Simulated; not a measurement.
# Zr3SnO8: the cell at several levels of theory

Cell and atoms of Zr3SnO8 in the tetragonal host structure are relaxed in turn with PBE, r2SCAN and PBEsol. This is a trial cell built on a prototype, not taken from a measured structure, and it needn't be the compound's ground state.

The runs shown are made with an electronic-structure code. PAW datasets, plane waves, zero pressure. (Calculated; spin-unpolarised; the phase may be known or hypothetical.)

## 1. The structure to begin with

This is the cell as the run starts from it, not yet at rest; its lengths are not the crystal's.

It is orthorhombic, Pmm2 (No. 25); conventional cell a = 3.471 Å, b = 6.941 Å, c = 5.045 Å, 10.13 Å³ an atom. Around Sn lie 4 O at 2.00 Å; around Zr lie 4 O at 2.00 Å; around O lie 1 Zr at 2.00 Å and 1 Sn at 2.00 Å; around O lie 2 Zr at 2.00 Å; around O lie 2 Sn at 2.00 Å.

The structure in full:

```cif
data_structure
_symmetry_space_group_name_H-M 'Pmm2'
_symmetry_Int_Tables_number 25
_cell_length_a 3.4707
_cell_length_b 6.9414
_cell_length_c 5.0449
_cell_angle_alpha 90.000
_cell_angle_beta 90.000
_cell_angle_gamma 90.000
_cell_volume 121.54
loop_
_atom_site_label
_atom_site_type_symbol
_atom_site_symmetry_multiplicity
_atom_site_Wyckoff_symbol
_atom_site_fract_x
_atom_site_fract_y
_atom_site_fract_z
_atom_site_occupancy
Sn1 Sn 1 c 0.50000 0.00000 0.50000 1
Zr1 Zr 2 g 0.00000 0.75000 0.00000 1
O1 O 2 h 0.50000 0.75000 0.30279 1
O2 O 1 a 0.00000 0.00000 0.19721 1
O3 O 1 a 0.00000 0.00000 0.69721 1
O4 O 2 h 0.50000 0.75000 0.80279 1
Zr2 Zr 1 d 0.50000 0.50000 0.50000 1
O5 O 1 b 0.00000 0.50000 0.19721 1
O6 O 1 b 0.00000 0.50000 0.69721 1
```

## 2. Relaxation with PBE

Input file input.yaml:

```yaml
crystal:
  lattice:
    - [3.47068613, 0.0, 0.0]
    - [0.0, 6.94137226, 0.0]
    - [0.0, 0.0, 5.04491553]
  atoms:
    - { symbol: Sn, position: [0.5, 0.0, 0.5] }
    - { symbol: Zr, position: [0.0, 0.75, 0.0] }
    - { symbol: O, position: [0.5, 0.75, 0.30279212] }
    - { symbol: O, position: [0.0, 0.0, 0.19720788] }
    - { symbol: O, position: [0.0, 0.0, 0.69720788] }
    - { symbol: O, position: [0.5, 0.75, 0.80279212] }
    - { symbol: Zr, position: [0.5, 0.5, 0.5] }
    - { symbol: Zr, position: [0.0, 0.25, 0.0] }
    - { symbol: O, position: [0.5, 0.25, 0.30279212] }
    - { symbol: O, position: [0.0, 0.5, 0.19720788] }
    - { symbol: O, position: [0.0, 0.5, 0.69720788] }
    - { symbol: O, position: [0.5, 0.25, 0.80279212] }
kpoints:
  mp_grid: { grid: [6, 4, 6] }
hamiltonian:
  xc: pbe
scf:
  occupations: { method: fermi_dirac, width: 0.02 }
relax:
  f_tol: 0.005
  cell: {}
output:
  write_density: true
  write_potential: true
  elf: true
  volumetric_format: npy
```

After this run come: Relaxing with r2SCAN; PBEsol: cell and atoms.

Q: Predict the outcome of this session. Wanted: for each run, a; b; c; volume; space group; SCF geometries.

**Answer**, as computed:

```
 level  a (Å)  b (Å)  c (Å)  volume (Å³/atom)  space group  SCF geometries
   PBE  3.595  7.286  5.361            11.702         Pmm2              18
r2SCAN  3.576  7.219  5.293            11.386         Pmm2              10
PBEsol  3.562  7.209  5.253            11.239         Pmm2              14
```

What this shows: The first relaxation changed the volume by +15.5 % from the start. The volume runs from PBEsol (least) to PBE (most), a spread of 4.1 %, or 1.4 % in length if all axes shared it alike. The meshes differ: PBE 6×4×6, r2SCAN 6×4×4, PBEsol 6×4×4.

Wall time of the runs with 12 atoms in the input: r2SCAN relaxation, 26 s; PBEsol relaxation, 36 s; PBE relaxation, 52 s. They ran on one NVIDIA H100 GPU, with 2 threads of AMD EPYC 7R13 (Zen 3). The times give a sense of scale, and aren't a controlled comparison. The machines were shared, and the program was a development build.
